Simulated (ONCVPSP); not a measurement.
# Pseudopotential generation for fluorine: ONCV, PBE

Do these settings give a usable potential? It is generated, then checked for transferability, scattering, ghosts and hardness.

Program: ONCVPSP 4.0.1.1 (patched build). Reference atom: PBE, scalar-relativistic, spherical and spin-unpolarised. All values are calculated.

### Step 1. Starting point

Typed settings, in words:

* element: fluorine (F, Z = 9)
* type: optimised norm-conserving Vanderbilt (ONCV)
* frozen core: [He]
* valence charge: 7
* reference configuration: 2s2 2p3 (charge +2)
* partial waves: 2s: rc 0.55 bohr, ncon 4, nbas 7, qcut 11.5 1/bohr, 3 projectors, debl 1 Ha; 2p: rc 0.95 bohr, ncon 4, nbas 7, qcut 11.9 1/bohr, 1 projector; d scattering state at 0.44 Ha: rc 0.70 bohr, ncon 4, nbas 8, qcut 14.3 1/bohr, 2 projectors, debl 0.6 Ha
* local potential: polynomial inside 0.50 bohr (lpopt 5, dvloc0 -1 Ha)
* core correction: not asked for

The outer shells as boxes (Hund's rule for the drawing; the calculation is spin-unpolarised):

```
[He] core
2s [↑↓]
2p [↑ ][↑ ][↑ ]
```

### Step 2. The generation run

Contents of F.dat:

```
# ATOM AND REFERENCE CONFIGURATION
# atsym  z   nc   nv     iexc    psfile
  F 9.00    1    2        4      upf
#
#   n    l    f
    1    0    2.00
    2    0    2.00
    2    1    3.00
#
# PSEUDOPOTENTIAL AND OPTIMIZATION
# lmax
    2
#
#   l,   rc,      ep,       ncon, nbas, qcut
    0    0.55    0.00    4    7   11.50
    1    0.95    0.00    4    7   11.90
    2    0.70    0.44    4    8   14.30
#
# LOCAL POTENTIAL
# lloc, lpopt,  rc(5),   dvloc0
    4    5    0.50   -1.00
#
# VANDERBILT-KLEINMAN-BYLANDER PROJECTORs
# l, nproj, debl
    0    3    1.00
    1    1    1.10
    2    2    0.60
#
# MODEL CORE CHARGE
# icmod, fcfact, rcfact
    0    0.00    0.00
#
# LOG DERIVATIVE ANALYSIS
# epsh1, epsh2, depsh
   -4.00    5.00    0.02
#
# OUTPUT GRID
# rlmax, drl
    6.00    0.01
#
# TEST CONFIGURATIONS
# ncnf
    4
# nvcnf
#   n    l    f
    2
    2    0    2.00
    2    1    5.00
#
    2
    2    0    2.00
    2    1    4.00
#
    2
    2    0    2.00
    2    1    2.00
#
    2
    2    0    2.00
    2    1    4.50
#
```

Started as:

```bash
$ oncvpsp.x < F.dat > F.out
```

Output in F.out (without the consistency checks and plot data):

```text
ONCVPSP  (Optimized Norm-Conservinng Vanderbilt PSeudopotential)
scalar-relativistic version 4.0.1.1, modified

#   n    l    f        energy (Ha)
    1    0    2.00    -2.6101457E+01
    2    0    2.00    -2.4986589E+00
    2    1    3.00    -1.8008314E+00

Reference configufation results
  iterations    22
  all-electron total energy (Ha)   -9.76211871D+01

Begin loop to  construct optimized pseudo wave functions
and semi-local pseudopoentials for all angular momenta

WARNING wellstate: negative energy specified for n= 3 l=  0
WARNING scattering state with energy  0.25000000
WARNING will be used for the first projector

   Wellstate for l =  0  n =  4
     eigenvalue =   0.2500
     asymptotic potential =   0.7500
     half-point radius =  4.0684

   Wellstate for l =  0  n =  4
     eigenvalue =   1.2500
     asymptotic potential =   1.7500
     half-point radius =  2.3977

Calculating optimized projector #   1

 for l=   0

    Fraction of norm inside rc  0.154373
    Optimizing pswf for qcut=  11.47 a_B^-1,  ecut=  65.80 Ha
    Residual kinetic energy error=  2.32D-03 Ha

    Energy error per electron        Cutoff
         Ha          eV             Ha
         0.01000     0.27211       40.04
         0.00100     0.02721      276.64
         0.00010     0.00272      402.40
         0.00001     0.00027      582.06

Calculating optimized projector #   2

 for l=   0

    Fraction of norm inside rc  0.012945
    Optimizing pswf for qcut=  11.47 a_B^-1,  ecut=  65.80 Ha
    Residual kinetic energy error=  8.42D-04 Ha

    Energy error per electron        Cutoff
         Ha          eV             Ha
         0.01000     0.27211       28.92
         0.00100     0.02721       61.97
         0.00010     0.00272      412.98
         0.00001     0.00027      574.61

Calculating optimized projector #   3

 for l=   0

    Fraction of norm inside rc  0.016313
    Optimizing pswf for qcut=  11.47 a_B^-1,  ecut=  65.80 Ha
    Residual kinetic energy error=  1.98D-03 Ha

    Energy error per electron        Cutoff
         Ha          eV             Ha
         0.01000     0.27211       37.60
         0.00100     0.02721       84.27
         0.00010     0.00272      469.23
         0.00001     0.00027      704.06

Calculating optimized projector #   1

 for l=   1

    Fraction of norm inside rc  0.619617
    Optimizing pswf for qcut=  11.90 a_B^-1,  ecut=  70.82 Ha
    Residual kinetic energy error=  1.34D-04 Ha

    Energy error per electron        Cutoff
         Ha          eV             Ha
         0.01000     0.27211       47.93
         0.00100     0.02721       60.69
         0.00010     0.00272       75.48
         0.00001     0.00027      162.70

   Wellstate for l =  2  n =  4
     eigenvalue =   0.4400
     asymptotic potential =   0.9400
     half-point radius =  4.4378

   Wellstate for l =  2  n =  4
     eigenvalue =   1.0400
     asymptotic potential =   1.5400
     half-point radius =  3.0272

Calculating optimized projector #   1

 for l=   2

    Fraction of norm inside rc  0.004261
    Optimizing pswf for qcut=  14.29 a_B^-1,  ecut= 102.15 Ha
    Residual kinetic energy error=  9.38D-07 Ha

    Energy error per electron        Cutoff
         Ha          eV             Ha
         0.01000     0.27211       10.79
         0.00100     0.02721       25.96
         0.00010     0.00272       50.84
         0.00001     0.00027       76.84

Calculating optimized projector #   2

 for l=   2

    Fraction of norm inside rc  0.008412
    Optimizing pswf for qcut=  14.29 a_B^-1,  ecut= 102.15 Ha
    Residual kinetic energy error=  1.85D-06 Ha

    Energy error per electron        Cutoff
         Ha          eV             Ha
         0.01000     0.27211       14.92
         0.00100     0.02721       33.60
         0.00010     0.00272       59.95
         0.00001     0.00027       85.92

Construct Vanderbilt / Kleinmman-Bylander projectors

B matrix Hermiticity error, ll=   0
   1   2   -1.0525E-04
   1   3   -1.6601E-04
   2   3   -1.3862E-05

  Orthonormal projector coefficients -5.4927E+02 -8.7065E+01  1.4114E+01

B matrix Hermiticity error, ll=   2
   1   2   -1.2580E-06

  Orthonormal projector coefficients -2.0503E+02 -1.2388E+00

Pseudoatom total energy  -21.954118

Diagnostic tests using Vanderbilt-Kleinman-Bylander pseudopotentials
  1 or more projectors used as specified by nproj input data

   l    rcore       rmatch      e in        delta e   norm test  slope test

   0   0.5513508   0.5680910  -2.4986589  -0.0000131   1.0000762   1.0000714
   0   0.5513508   0.5680910   0.2500000   0.0000772   1.0004343   1.0004343
   0   0.5513508   0.5680910   1.2500000   0.0001065   1.0004667   1.0004667

   1   0.9502639   0.9791160  -1.8008314  -0.0000195   0.9999973   1.0000315

   2   0.7004018   0.7216675   0.4400000  -0.0001279   1.0001764   1.0001764
   2   0.7004018   0.7216675   1.0400000  -0.0001253   1.0001899   1.0001899

 Testing for bound ghosts
   n   l    E NL Schr. Eq   E Basis Diag.   E Cutoff

       0                      -29.138116    853.99  WARNING - GHOST(-)
   1   0       -2.498672       -2.173574    853.99

   2   1       -1.800851       -1.791452    170.34

   3   2       -0.281756        1.302883    695.16

 Testing for highly-localized positive-energy ghosts
       l    <radius>/rc     E Basis Diag.   E Cutoff

       0        0.648002       16.977304    853.99  WARNING - GHOST(+)

       2        0.644461      310.460549    695.16  WARNING - GHOST(+)

Test configuration 0

   n   l     f        eae           eps        diff
   1   0  2.0000  -26.10145694
   2   0  2.0000   -2.49865894   -2.49867202   -1.31D-05
   2   1  3.0000   -1.80083139   -1.80085091   -1.95D-05

    Total energies and differences
      AE_ref= -9.76211871D+01  AE_tst= -9.76211871D+01  dif=  0.00D+00
      PS_ref= -2.19541177D+01  PS_tst= -2.19541177D+01  dif=  3.55D-15
      PSP excitation error= -3.55D-15

Test configuration 1

   n   l     f        eae           eps        diff
   1   0  2.0000  -24.37853201
   2   0  2.0000   -1.09878951   -1.09724882    1.54D-03
   2   1  5.0000   -0.40834358   -0.40853904   -1.95D-04

    Total energies and differences
      AE_ref= -9.76211871D+01  AE_tst= -9.97443626D+01  dif= -2.12D+00
      PS_ref= -2.19541177D+01  PS_tst= -2.40784011D+01  dif= -2.12D+00
      PSP excitation error=  1.11D-03

Test configuration 2

   n   l     f        eae           eps        diff
   1   0  2.0000  -25.14104769
   2   0  2.0000   -1.74146106   -1.74078409    6.77D-04
   2   1  4.0000   -1.04032161   -1.04100398   -6.82D-04

    Total energies and differences
      AE_ref= -9.76211871D+01  AE_tst= -9.90317940D+01  dif= -1.41D+00
      PS_ref= -2.19541177D+01  PS_tst= -2.33653190D+01  dif= -1.41D+00
      PSP excitation error=  5.94D-04

Test configuration 3

   n   l     f        eae           eps        diff
   1   0  2.0000  -27.24451375
   2   0  2.0000   -3.35182559   -3.35094725    8.78D-04
   2   1  2.0000   -2.67390524   -2.66954619    4.36D-03

    Total energies and differences
      AE_ref= -9.76211871D+01  AE_tst= -9.53928083D+01  dif=  2.23D+00
      PS_ref= -2.19541177D+01  PS_tst= -1.97273553D+01  dif=  2.23D+00
      PSP excitation error=  1.62D-03

Test configuration 4

   n   l     f        eae           eps        diff
   1   0  2.0000  -24.73357002
   2   0  2.0000   -1.40406893   -1.40292841    1.14D-03
   2   1  4.5000   -0.70677430   -0.70725611   -4.82D-04

    Total energies and differences
      AE_ref= -9.76211871D+01  AE_tst= -9.94671589D+01  dif= -1.85D+00
      PS_ref= -2.19541177D+01  PS_tst= -2.38010073D+01  dif= -1.85D+00
      PSP excitation error=  9.18D-04
```

Run time: 6 s. Hardware: 1 thread of Neoverse-N1, shared host.

The projector energies used in the s channel were -2.499, 0.250, 1.250 Ha; the program set a typed value aside.

All-electron and pseudo partial waves u(r) = r·R(r), from the program's wave files:

| r (bohr) | 2p AE | 2p PS |
| --- | --- | --- |
| 0.047 | 0.0455 | 0.0212 |
| 0.095 | 0.1506 | 0.0835 |
| 0.142 | 0.2775 | 0.1785 |
| 0.190 | 0.4115 | 0.3006 |
| 0.237 | 0.5358 | 0.4338 |
| 0.285 | 0.6496 | 0.5723 |
| 0.332 | 0.7453 | 0.7001 |
| 0.380 | 0.8267 | 0.8146 |
| 0.427 | 0.8908 | 0.9054 |
| 0.475 | 0.9410 | 0.9738 |
| 0.522 | 0.9763 | 1.0171 |
| 0.570 | 0.9996 | 1.0399 |
| 0.617 | 1.0114 | 1.0450 |
| 0.665 | 1.0136 | 1.0375 |
| 0.712 | 1.0077 | 1.0222 |
| 0.760 | 0.9948 | 1.0018 |
| 0.807 | 0.9765 | 0.9791 |
| 0.855 | 0.9533 | 0.9538 |
| 0.902 | 0.9269 | 0.9269 |
| 0.950 | 0.8972 | 0.8972 |
| 0.997 | 0.8660 | 0.8660 |
| 1.045 | 0.8327 | 0.8327 |
| 1.092 | 0.7992 | 0.7992 |
| 1.140 | 0.7644 | 0.7644 |
| 1.187 | 0.7302 | 0.7302 |
| 1.235 | 0.6955 | 0.6955 |

### Step 3. Transferability, from the output's test configurations

Excitation and ionisation energies from 2s2 2p3, with the error of the potential.

| valence configuration | charge | ΔE all-electron (eV) | error AE − PS (meV) |
| --- | --- | --- | --- |
| 2s2 2p5 | 0 | -57.774 | +30 |
| 2s2 2p4 | +1 | -38.385 | +16 |
| 2s2 2p2 | +3 | 60.637 | +44 |
| 2s2 2p4.5 | +0.5 | -50.231 | +25 |

### Step 4. Scattering by logarithmic derivatives

Taken from the files of the generation run. The phase is arctan(r·R′/R) of the radial function R, unwrapped, with energies in Ha. A pole is an energy at which the radial function vanishes at the test radius. The pseudo phase is shifted by a multiple of π to meet the all-electron one at the reference energy. Levels narrower than the energy grid can be missing from the poles. The last column is the largest difference on the grid between −0.5 and +0.5 Ha.

| channel | radius (bohr) | reference (Ha) | poles AE | poles PS | window around the reference with phases within 0.05 rad (Ha) | largest difference near zero (rad) |
| --- | --- | --- | --- | --- | --- | --- |
| s | 0.56 | -2.50 | none | none | the whole range | 0.000 |
| p | 0.96 | -1.80 | 0.90 | 0.94 | below 4.4 | 0.003 |
| d | 0.71 | 0.44 | none | none | the whole range | 0.000 |

Phases (rad) along the scan:

| E (Ha) | p AE | p PS | d AE | d PS |
| --- | --- | --- | --- | --- |
| -3.98 | 0.343 | 0.347 | 0.998 | 0.998 |
| -3.50 | 0.037 | 0.041 | 0.973 | 0.973 |
| -3.02 | -0.324 | -0.321 | 0.946 | 0.946 |
| -2.54 | -0.664 | -0.663 | 0.915 | 0.915 |
| -2.06 | -0.930 | -0.930 | 0.882 | 0.882 |
| -1.58 | -1.121 | -1.121 | 0.844 | 0.844 |
| -1.10 | -1.258 | -1.258 | 0.802 | 0.802 |
| -0.62 | -1.361 | -1.359 | 0.754 | 0.754 |
| -0.14 | -1.441 | -1.439 | 0.701 | 0.701 |
| 0.34 | -1.506 | -1.503 | 0.640 | 0.640 |
| 0.82 | -1.563 | -1.558 | 0.572 | 0.572 |
| 1.30 | -1.613 | -1.606 | 0.495 | 0.494 |
| 1.78 | -1.661 | -1.651 | 0.408 | 0.408 |
| 2.26 | -1.707 | -1.695 | 0.311 | 0.311 |
| 2.74 | -1.755 | -1.738 | 0.204 | 0.204 |
| 3.22 | -1.806 | -1.784 | 0.088 | 0.088 |
| 3.70 | -1.864 | -1.833 | -0.034 | -0.034 |
| 4.18 | -1.931 | -1.888 | -0.159 | -0.159 |
| 4.66 | -2.014 | -1.953 | -0.284 | -0.284 |

### Step 5. Plane-wave cutoff and ghosts

From the same output: the cutoffs (Ha) at which the residual kinetic energy of the hardest occupied pseudo-wave falls to 1 and 0.1 mHa per electron are 277 Ha and 402 Ha.

The program's own ghost test: GHOST(-) flagged for s at -792.9 eV; GHOST(+) flagged for s at 462.0 eV, d at 8448.1 eV.

Cutoff (Ha) at which the first wave of each channel reaches a given error (Ha per electron):

| error | s | p | d |
| --- | --- | --- | --- |
| 1.0e-02 | 40.0 | 47.9 | 10.8 |
| 3.2e-03 | 51.3 | 54.8 | 17.0 |
| 1.0e-03 | 276.6 | 60.7 | 26.0 |
| 3.2e-04 | 361.4 | 66.1 | 37.3 |
| 1.0e-04 | 402.4 | 75.5 | 50.8 |
| 3.2e-05 | 442.3 | 141.3 | 63.9 |
| 1.0e-05 | 582.1 | 162.7 | 76.8 |

### Step 6. Results

| quantity | value |
| --- | --- |
| cutoffs for 1 and 0.1 mHa per electron, occupied waves | 277 Ha and 402 Ha |
| bound ghosts | s at -792.89 eV |
| GHOST(+) flags | s at 462 eV, d at 8448 eV |
| largest test error (AE − PS) | +44 meV, for 2s2 2p2 |
| largest phase difference near zero energy, channels read | 0.003 rad |
| projector energies reset by the program | s: -2.499, 0.250, 1.250 Ha |

**Reading.** It has a bound ghost (s), a state that the atom doesn't have, and that rules the file out. By total energies transferability is fair: the largest error is 44 meV on 60.6 eV, for 2s2 2p2. It counts as very hard, with 277 Ha needed at the looser tolerance. At the looser tolerance the 2s wave is the slowest; 2p needs 61 Ha. Near zero energy the phases of the channels with partial waves agree within 0.003 rad. The program also flags highly localised states, GHOST(+) (s, d). These are tests on the free atom; a crystal test is still owed.
